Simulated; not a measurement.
I need vertical and adiabatic energies of changing the electron count of ClGeH₃S, SMILES [SH][GeH2][Cl]. Use the program, Python API. Level of theory (for the species named): PBE0, def2-SVP basis, multiplicity 1.

```csv
atom,x (Å),y (Å),z (Å)
S,-1.1089,-1.4176,-0.0986
Ge,0.4250,0.1261,0.2906
Cl,-0.4733,2.1136,0.2800
H,-1.3877,-0.7807,-1.3589
H,1.5150,0.0346,-0.8305
H,1.0720,-0.1399,1.6713
```

`clgeh3s_adiabatic.py`:
```python
# -*- coding: utf-8 -*-
"""Vertical and adiabatic ionisation of ClGeH3S."""

import itertools

import dft as az
from ase.data import atomic_numbers, covalent_radii
import numpy as np

BASIS_SET = "def2-SVP"
XC = "pbe0"
CHARGE = 1

GEOMETRY = """
S    -1.10890   -1.41760   -0.09860
Ge    0.42500    0.12610    0.29060
Cl   -0.47330    2.11360    0.28000
H    -1.38770   -0.78070   -1.35890
H     1.51500    0.03460   -0.83050
H     1.07200   -0.13990    1.67130
"""


def main():
    clgeh3s = az.Crystal.molecule()
    for line in GEOMETRY.strip().splitlines():
        symbol, *xyz = line.split()
        clgeh3s = clgeh3s.atom(symbol, [float(v) for v in xyz])

    setup = (
        clgeh3s.calculation()
        .basis(gaussian=BASIS_SET)
        .functional(XC)
    )
    symbols = [site.symbol for site in clgeh3s.cartesian_sites]
    start = np.array([site.position_ang for site in clgeh3s.cartesian_sites], dtype=float)
    data = setup.relax(force_tolerance=0.01).run(threads=1).report
    end = np.array(data["positions_ang"])

    minimum = az.Crystal.molecule()
    for symbol, place in zip(symbols, end):
        minimum = minimum.atom(symbol, place.tolist())
    ion = minimum.calculation()
    ion = ion.basis(gaussian=BASIS_SET)
    ion = ion.functional(XC)
    ion = ion.charge(CHARGE)
    ion = ion.spin("collinear", total=1)
    vertical = ion.run(threads=1).report
    settled = ion.relax(force_tolerance=0.01, max_steps=80).run(threads=1).report
    print(f"vertical ionisation energy   {vertical['free_energy_ev'] - data['free_energy_ev']:.3f} eV")
    print(f"adiabatic, no zero point     {settled['free_energy_ev'] - data['free_energy_ev']:.3f} eV")
    print(f"relaxation energy of the ion {vertical['free_energy_ev'] - settled['free_energy_ev']:.3f} eV")
    ionised = np.array(settled["positions_ang"])
    # pairs closer than 1.2 times the sum of covalent radii, before or after
    radius = [covalent_radii[atomic_numbers[s]] for s in symbols]
    span = lambda where, i, j: np.linalg.norm(where[i] - where[j])
    bonded = [(i, j) for i, j in itertools.combinations(range(len(symbols)), 2) if min(span(end, i, j), span(ionised, i, j)) < 1.2 * (radius[i] + radius[j])]
    print("pair        before    after (A)")
    for i, j in bonded:
        print(f"{symbols[i]}{i}-{symbols[j]}{j}".ljust(10), f"{span(end, i, j):8.4f} {span(ionised, i, j):8.4f}")
    for first, second in list(itertools.combinations(bonded, 2)):
        shared = set(first) & set(second)
        if shared and symbols[(j := shared.pop())] != "H":
            i, k = sorted((set(first) | set(second)) - {j})
            u, v = ionised[i] - ionised[j], ionised[k] - ionised[j]
            angle = np.degrees(np.arccos(np.clip(u @ v / np.linalg.norm(u) / np.linalg.norm(v), -1, 1)))
            print(f"final angle {symbols[i]}{i}-{symbols[j]}{j}-{symbols[k]}{k}: {angle:.2f} deg")


if __name__ == "__main__":
    main()
```

`python clgeh3s_adiabatic.py` gives:
```text
vertical ionisation energy   10.024 eV
adiabatic, no zero point     9.590 eV
relaxation energy of the ion 0.434 eV
pair        before    after (A)
S0-Ge1       2.2122   2.3214
S0-H3        1.3511   1.3616
Ge1-Cl2      2.1663   2.1655
Ge1-H4       1.5339   1.5213
Ge1-H5       1.5315   1.5201
final angle Ge1-S0-H3: 95.41 deg
final angle S0-Ge1-Cl2: 82.20 deg
final angle S0-Ge1-H4: 110.72 deg
final angle S0-Ge1-H5: 106.99 deg
final angle Cl2-Ge1-H4: 112.14 deg
final angle Cl2-Ge1-H5: 112.01 deg
final angle H4-Ge1-H5: 124.51 deg
```

The energies are electronic: no zero-point or thermal terms, and the basis set is short of its limit. The product may relax into another structure. Each relaxation finds its nearest minimum, which needn't be the lowest. It ran for 2 min on 1 thread of Arm Neoverse V2, with other jobs on the host, peak memory 0.36 GiB.
